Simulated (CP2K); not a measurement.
# C2H7GaTe (SMILES [CH3][Ga]([CH3])[TeH]): PM6

Aim: the energy difference between two shapes of C2H7GaTe at PM6, from 2 runs. 

Program for the calculation: CP2K 2026.2.

4 further runs of the same task are left out: 1 that didn't finish, 3 set aside as unsound or not needed.

**1. The system as given**

C2H7GaTe has 11 atoms, charge 0, and is taken as a singlet. SMILES: `[CH3][Ga]([CH3])[TeH]`. Geometry: a GFN2-xTB relaxation, a rough one for these elements and not checked as a minimum.

Bond lengths: C1–Ga2 2.040 Å, Ga2–C3 2.042 Å, Ga2–Te4 2.533 Å, C1–H5 1.097 Å, C1–H6 1.096 Å, C1–H7 1.096 Å, C3–H8 1.096 Å, C3–H9 1.095 Å, C3–H10 1.094 Å, Te4–H11 1.642 Å. Some angles: C1–Ga2–C3 122.6°, C1–Ga2–Te4 117.8°, C3–Ga2–Te4 119.6°, Ga2–C1–H5 111.0°, Ga2–C1–H6 111.7°, Ga2–C1–H7 111.3°, Ga2–C3–H8 110.6°, Ga2–C3–H9 111.8°, Ga2–C3–H10 111.1°, Ga2–Te4–H11 88.1°.

**2. Energy and forces at PM6**

job.inp

```
&GLOBAL
 PROJECT job
 RUN_TYPE ENERGY_FORCE
 PRINT_LEVEL MEDIUM
&END GLOBAL

&FORCE_EVAL
 METHOD QS
 &DFT
  &QS
   METHOD PM6
   EPS_DEFAULT 1.0E-10
   &SE
    &COULOMB
     CUTOFF [angstrom] 50
     RC_RANGE [angstrom] 0
    &END COULOMB
    &EXCHANGE
     CUTOFF [angstrom] 50
     RC_RANGE [angstrom] 0
    &END EXCHANGE
   &END SE
  &END QS
  &POISSON
   PERIODIC NONE
   POISSON_SOLVER ANALYTIC
  &END POISSON
  &SCF
   SCF_GUESS ATOMIC
   EPS_SCF 1.0E-07
   MAX_SCF 100
   ADDED_MOS 4
   &DIAGONALIZATION
    ALGORITHM STANDARD
   &END DIAGONALIZATION
   &MIXING
    METHOD DIRECT_P_MIXING
    ALPHA 0.4
   &END MIXING
  &END SCF
  &PRINT
   &MOMENTS
    PERIODIC F
    REFERENCE COM
    MAX_MOMENT 1
   &END MOMENTS
   &MO ON
    ENERGIES T
    OCCUPATION_NUMBERS T
    NDIGITS 6
    &EACH
     QS_SCF 0
    &END EACH
    ADD_LAST NUMERIC
   &END MO
   &HIRSHFELD OFF
   &END HIRSHFELD
  &END PRINT
 &END DFT
 &SUBSYS
  &CELL
   ABC 19.9 21.3 19.5
   PERIODIC NONE
  &END CELL
  &COORD
   UNIT bohr
   C     -1.0821517     3.5495104    -0.9579400
   Ga    -0.5223392    -0.2317371    -0.4547626
   C      2.1819534    -1.6387894     1.9125540
   Te    -3.3198709    -3.2448487    -2.9056807
   H     -2.5648875     3.9006215    -2.3627435
   H      0.6420722     4.4982474    -1.6048499
   H     -1.6551544     4.4657630     0.8090295
   H      4.0338283    -1.6409248     0.9856056
   H      1.7657601    -3.5839412     2.4847820
   H      2.3489296    -0.4836187     3.6200350
   H     -1.8281588    -5.5902634    -1.5260483
  &END COORD
  &TOPOLOGY
   &CENTER_COORDINATES
   &END CENTER_COORDINATES
  &END TOPOLOGY
 &END SUBSYS
 &PRINT
  &FORCES ON
  &END FORCES
 &END PRINT
&END FORCE_EVAL
```

The run is started by

```sh
$ OMP_NUM_THREADS=1 cp2k.psmp -i job.inp > job.out 2>&1
```

Output:

```text
CP2K| version string:                                       CP2K version 2026.2
 CP2K| Input file name                                                   job.inp

 GLOBAL| Basis set file name                                           BASIS_SET
 GLOBAL| Potential file name                                           POTENTIAL
 GLOBAL| Coordinate file name                                      __STD_INPUT__
 GLOBAL| Method name                                                        CP2K
 GLOBAL| Project name                                                        job
 GLOBAL| Run type                                                   ENERGY_FORCE
 GLOBAL| FFT library                                                       FFTW3
 GLOBAL| Diagonalization library                                       ScaLAPACK
 GLOBAL| Global print level                                               MEDIUM
 GLOBAL| Total number of message passing processes                             1
 GLOBAL| Number of threads for this process                                    1
 GLOBAL| CPU model name                          AMD EPYC 9R45 96-Core Processor

 CELL| Volume [angstrom^3]:                                          8265.465000
 CELL| Vector a [angstrom]:      19.900     0.000     0.000   |a| =    19.900000
 CELL| Vector b [angstrom]:       0.000    21.300     0.000   |b| =    21.300000
 CELL| Vector c [angstrom]:       0.000     0.000    19.500   |c| =    19.500000
 CELL| Angle (b,c), alpha [degree]:                                    90.000000
 CELL| Angle (a,c), beta  [degree]:                                    90.000000
 CELL| Angle (a,b), gamma [degree]:                                    90.000000
 CELL| Numerically orthorhombic:                                             YES
 CELL| Periodicity                                                          NONE

 GENERATE|  Preliminary Number of Bonds generated:                             0
 GENERATE|  Achieved consistency in connectivity generation.

                                   2008 - 2015

 SEMIEMPIRICAL|                             Coulomb Integral cutoff/taper values
 SEMIEMPIRICAL| Cutoff [a.u.]                                             94.486
 SEMIEMPIRICAL| Taper  [a.u.]                                             94.486
 SEMIEMPIRICAL| Range  [a.u.]                                              0.000

 SEMIEMPIRICAL|                            Exchange Integral cutoff/taper values
 SEMIEMPIRICAL| Cutoff [a.u.]                                             94.486
 SEMIEMPIRICAL| Taper  [a.u.]                                             94.486
 SEMIEMPIRICAL| Range  [a.u.]                                              0.000

 ATOMIC KIND INFORMATION

  1. Atomic kind: C                                     Number of atoms:       2

     Orbital Basis Set                                             Carbon_STO-6G

       Number of orbital shell sets:                                           2
       Number of orbital shells:                                               2
       Number of primitive Cartesian functions:                               12
       Number of Cartesian basis functions:                                    4
       Number of spherical basis functions:                                    4
       Norm type:                                                              2

     AE Potential information for                                         Carbon
       Gaussian exponent of the core charge distribution:               3.373250
       Electronic configuration (s p d ...):                       2   2   0   0

  2. Atomic kind: Ga                                    Number of atoms:       1

     Orbital Basis Set                                            Gallium_STO-6G

       Number of orbital shell sets:                                           2
       Number of orbital shells:                                               2
       Number of primitive Cartesian functions:                               12
       Number of Cartesian basis functions:                                    4
       Number of spherical basis functions:                                    4
       Norm type:                                                              2

     AE Potential information for                                        Gallium
       Gaussian exponent of the core charge distribution:               1.259763
       Electronic configuration (s p d ...):                       2   1   0   0

  3. Atomic kind: Te                                    Number of atoms:       1

     Orbital Basis Set                                          Tellurium_STO-6G

       Number of orbital shell sets:                                           2
       Number of orbital shells:                                               2
       Number of primitive Cartesian functions:                               12
       Number of Cartesian basis functions:                                    4
       Number of spherical basis functions:                                    4
       Norm type:                                                              2

     AE Potential information for                                      Tellurium
       Gaussian exponent of the core charge distribution:               1.081315
       Electronic configuration (s p d ...):                       2   4   0   0

  4. Atomic kind: H                                     Number of atoms:       7

     Orbital Basis Set                                           Hydrogen_STO-6G

       Number of orbital shell sets:                                           1
       Number of orbital shells:                                               1
       Number of primitive Cartesian functions:                                6
       Number of Cartesian basis functions:                                    1
       Number of spherical basis functions:                                    1
       Norm type:                                                              2

     AE Potential information for                                       Hydrogen
       Gaussian exponent of the core charge distribution:              12.500000
       Electronic configuration (s p d ...):                       1   0   0   0

 MOLECULE KIND INFORMATION

 All atoms are their own molecule, skipping detailed information

 TOTAL NUMBERS AND MAXIMUM NUMBERS

  Total number of            - Atomic kinds:                                   4
                             - Atoms:                                         11
                             - Shell sets:                                    15
                             - Shells:                                        15
                             - Primitive Cartesian functions:                 90
                             - Cartesian basis functions:                     23
                             - Spherical basis functions:                     23

  Maximum angular momentum of the orbital basis functions:                     1

 MODULE QUICKSTEP: ATOMIC COORDINATES IN ANGSTROM

   Atom Kind Element         X             Y             Z       Z(eff)     Mass
      1    1 C     6      9.188445     12.817255      9.054070   4.0000  12.0107
      2    2 Ga   31      9.484685     10.816305      9.320340   3.0000  69.7230
      3    1 C     6     10.915735     10.071725     10.573070   4.0000  12.0107
      4    3 Te   52      8.004295      9.221835      8.023370   6.0000 127.6000
      5    4 H     1      8.403815     13.003055      8.310680   1.0000   1.0079
      6    4 H     1     10.100865     13.319305      8.711740   1.0000   1.0079
      7    4 H     1      8.885225     13.302115      9.989110   1.0000   1.0079
      8    4 H     1     11.895705     10.070595     10.082550   1.0000   1.0079
      9    4 H     1     10.695495      9.042395     10.875880   1.0000   1.0079
     10    4 H     1     11.004095     10.683015     11.476630   1.0000   1.0079
     11    4 H     1      8.793675      7.980695      8.753440   1.0000   1.0079

 SCF PARAMETERS         Density guess:                                    ATOMIC
                        --------------------------------------------------------
                        max_scf:                                             100
                        max_scf_history:                                       0
                        max_diis:                                              4
                        --------------------------------------------------------
                        eps_scf:                                        1.00E-07
                        eps_scf_history:                                0.00E+00
                        eps_diis:                                       1.00E-01
                        eps_eigval:                                     1.00E-05
                        --------------------------------------------------------
                        level_shift [a.u.]:                             0.000000
                        added MOs                                         4    0
                        --------------------------------------------------------
                        Mixing method:                           DIRECT_P_MIXING
                        --------------------------------------------------------
                        No outer SCF

 PW_GRID| Information for grid number                                          1
 PW_GRID| Cutoff [a.u.]                                                      1.0
 PW_GRID| spherical cutoff:                                                   NO
 PW_GRID|   Bounds   1             -9       8                Points:          18
 PW_GRID|   Bounds   2            -10       9                Points:          20
 PW_GRID|   Bounds   3             -9       8                Points:          18
 PW_GRID| Volume element (a.u.^3)   8.608         Volume (a.u.^3)     55778.1233
 PW_GRID| Grid span                                                    FULLSPACE

 POISSON| Solver                                                        ANALYTIC
 POISSON| Periodicity                                                       NONE

 Extrapolation method: initial_guess

 Number of electrons:                                                         24
 Number of occupied orbitals:                                                 12
 Number of molecular orbitals:                                                16

 Number of orbital functions:                                                 23
 Number of independent orbital functions:                                     23

 SCF WAVEFUNCTION OPTIMIZATION

  Step     Update method      Time    Convergence         Total energy    Change
  ------------------------------------------------------------------------------
     1 P_Mix/Diag. 0.40E+00    0.0     0.77997368       -19.0641958872 -1.91E+01
     2 P_Mix/Diag. 0.40E+00    0.0     0.47222202       -21.4071047463 -2.34E+00
     3 P_Mix/Diag. 0.40E+00    0.0     0.29581085       -23.0867564163 -1.68E+00
     4 P_Mix/Diag. 0.40E+00    0.0     0.19975023       -24.1995071973 -1.11E+00
     5 P_Mix/Diag. 0.40E+00    0.0     0.15758485       -24.9072104269 -7.08E-01
     6 P_Mix/Diag. 0.40E+00    0.0     0.11877284       -25.3471878213 -4.40E-01
     7 P_Mix/Diag. 0.40E+00    0.0     0.08733932       -25.6171313417 -2.70E-01
     8 DIIS/Diag.  0.39E-02    0.0     0.08849484       -25.7814539409 -1.64E-01
     9 DIIS/Diag.  0.70E-03    0.0     0.00395269       -26.0322576089 -2.51E-01
    10 DIIS/Diag.  0.74E-03    0.0     0.00319623       -26.0322586757 -1.07E-06
    11 DIIS/Diag.  0.54E-03    0.0     0.00255252       -26.0322583288  3.47E-07
    12 DIIS/Diag.  0.13E-03    0.0     0.00040130       -26.0322611480 -2.82E-06
    13 DIIS/Diag.  0.27E-04    0.0     0.00006698       -26.0322612618 -1.14E-07
    14 DIIS/Diag.  0.69E-05    0.0     0.00002977       -26.0322612721 -1.02E-08
    15 DIIS/Diag.  0.15E-05    0.0     0.00000828       -26.0322612733 -1.21E-09
    16 DIIS/Diag.  0.27E-06    0.0     0.00000100       -26.0322612733 -7.70E-11
    17 DIIS/Diag.  0.13E-06    0.0     0.00000017       -26.0322612733 -2.09E-12
    18 DIIS/Diag.  0.93E-07    0.0     0.00000012       -26.0322612733 -1.42E-13
    19 DIIS/Diag.  0.63E-07    0.0     0.00000016       -26.0322612733 -2.13E-14
    20 DIIS/Diag.  0.79E-07    0.0     0.00000016       -26.0322612733 -2.84E-14
    21 DIIS/Diag.  0.52E-07    0.0     0.00000005       -26.0322612733 -1.21E-13

  *** SCF run converged in    21 steps ***

  Core-core repulsion energy [eV]:                           1179.34635190321933
  Core Hamiltonian energy [eV]:                             -1068.10929452104619
  Two-electron integral energy [eV]:                        -1639.22182309049890
  Electronic energy [eV]:                                   -1887.72020606629576

  Total energy [eV]:                                         -708.37385416307632

  Atomic reference energy [eV]:                               702.45901996351574
  Heat of formation [kcal/mol]:                              -136.39932778361211

 MO| EIGENVALUES AND OCCUPATION NUMBERS
 MO|
 MO|  Index      Eigenvalue [a.u.]        Eigenvalue [eV]             Occupation
 MO|      1              -2.620235             -71.300220               2.000000
 MO|      2              -0.900724             -24.509950               2.000000
 MO|      3              -0.897156             -24.412867               2.000000
 MO|      4              -0.602598             -16.397534               2.000000
 MO|      5              -0.513674             -13.977769               2.000000
 MO|      6              -0.511485             -13.918210               2.000000
 MO|      7              -0.508021             -13.823950               2.000000
 MO|      8              -0.496726             -13.516600               2.000000
 MO|      9              -0.464839             -12.648924               2.000000
 MO|     10              -0.399714             -10.876769               2.000000
 MO|     11              -0.355954              -9.686001               2.000000
 MO|     12              -0.326230              -8.877164               2.000000
 MO|     13              -0.008945              -0.243397               0.000000
 MO|     14               0.010838               0.294925               0.000000
 MO|     15               0.064941               1.767131               0.000000
 MO|     16               0.112603               3.064094               0.000000
 MO| Sum:                                                              24.000000
 MO| E(Fermi):           -0.326230 a.u.         -8.877164 eV
 MO| Band gap:            0.317285 a.u.          8.633767 eV

 POPULATION ANALYSIS

  # Atom   Element   Kind        Atomic population                    Net charge
       1      C         1                 4.526185                     -0.526185
       3      C         1                 4.535543                     -0.535543
       2      Ga        2                 2.904575                      0.095425
       4      Te        3                 6.142969                     -0.142969
       5      H         4                 0.839020                      0.160980
       6      H         4                 0.837253                      0.162747
       7      H         4                 0.837048                      0.162952
       8      H         4                 0.836448                      0.163552
       9      H         4                 0.846471                      0.153529
      10      H         4                 0.837103                      0.162897
      11      H         4                 0.857386                      0.142614
 # Total charge                          24.000000                      0.000000

 SE_DIPOLE| Dipole type                                             non-periodic
 SE_DIPOLE| Moment [a.u.]          -0.59942437       0.25619736      -0.52304069
 SE_DIPOLE| Moment [Debye]         -1.52358462       0.65118866      -1.32943671
 SE_DIPOLE| Derivative [a.u.]       0.00000000       0.00000000       0.00000000

 ENERGY| Total FORCE_EVAL ( QS ) energy [hartree]            -26.032261273342030

 FORCES| Atomic forces [hartree/bohr]
 FORCES|   Atom     x               y               z               |f|
 FORCES|      1  4.38720099E-03 -2.17370561E-02  3.70440578E-03   2.24826547E-02
 FORCES|      2 -1.31695846E-01 -1.25457968E-01 -1.16071326E-01   2.15768511E-01
 FORCES|      3 -1.60591542E-02  7.86688999E-03 -1.35652408E-02   2.24454929E-02
 FORCES|      4  1.40653705E-01  1.70712514E-01  1.22967419E-01   2.53075509E-01
 FORCES|      5  7.73084336E-04 -6.22405758E-04  6.55953507E-04   1.18967362E-03
 FORCES|      6  6.65122305E-04 -2.00154677E-03  2.63089257E-04   2.12551008E-03
 FORCES|      7  2.47342879E-04 -1.73253998E-03  7.77825391E-04   1.91517248E-03
 FORCES|      8 -7.39310080E-04  1.02282903E-03 -1.50567239E-03   1.96463940E-03
 FORCES|      9 -5.46396580E-04  1.47375786E-03 -3.92639568E-04   1.62008558E-03
 FORCES|     10 -1.17796883E-03  9.53006862E-04 -3.64837302E-04   1.55850534E-03
 FORCES|     11  3.49222013E-03 -3.04774812E-02  3.53102402E-03   3.08794525E-02
 FORCES| Sum     2.67147415E-16  1.35308431E-15 -7.28583860E-17
 FORCES| Total atomic force                                       1.38112752E-15

 MEMORY| Estimated peak process memory [MiB]                                 188

 -------------------------------------------------------------------------------
 ----                             MULTIGRID INFO                            ----
 -------------------------------------------------------------------------------
 total grid count     :          1806              cutoff [a.u.]            1.00

 -------------------------------------------------------------------------------
 -                                                                             -
 -                                T I M I N G                                  -
 -                                                                             -
 -------------------------------------------------------------------------------
 SUBROUTINE                       CALLS  ASD         SELF TIME        TOTAL TIME
                                MAXIMUM       AVERAGE  MAXIMUM  AVERAGE  MAXIMUM
 CP2K                                 1  1.0    0.003    0.003    0.032    0.032
 qs_forces                            1  2.0    0.000    0.000    0.024    0.024
 qs_energies                          1  3.0    0.000    0.000    0.023    0.023
 scf_env_do_scf                       1  4.0    0.000    0.000    0.022    0.022
 scf_env_do_scf_inner_loop           21  5.0    0.001    0.001    0.022    0.022
 qs_scf_new_mos                      21  6.0    0.000    0.000    0.016    0.016
 calculate_dm_sparse                 21  7.0    0.000    0.000    0.009    0.009
 cp_dbcsr_plus_fm_fm_t               21  8.0    0.000    0.000    0.009    0.009
 dbcsr_multiply_generic              21  9.0    0.000    0.000    0.007    0.007
 rebuild_ks_matrix                   22  6.9    0.000    0.000    0.005    0.005
 build_se_fock_matrix                22  7.9    0.000    0.000    0.005    0.005
 qs_ks_update_qs_env                 21  6.0    0.000    0.000    0.004    0.004
 make_m2s                            42 10.0    0.000    0.000    0.004    0.004
 qs_init_subsys                       1  2.0    0.000    0.000    0.004    0.004
 build_fock_matrix_coulomb           22  8.9    0.001    0.001    0.003    0.003
 -------------------------------------------------------------------------------

 -------------------------------------------------------------------------------
```

Run time: 0.82 s. Hardware: 1 thread of AMD EPYC 9R45 (Zen 5), shared host; peak memory 0.19 GiB.

(Continued in part 2 of 2.)
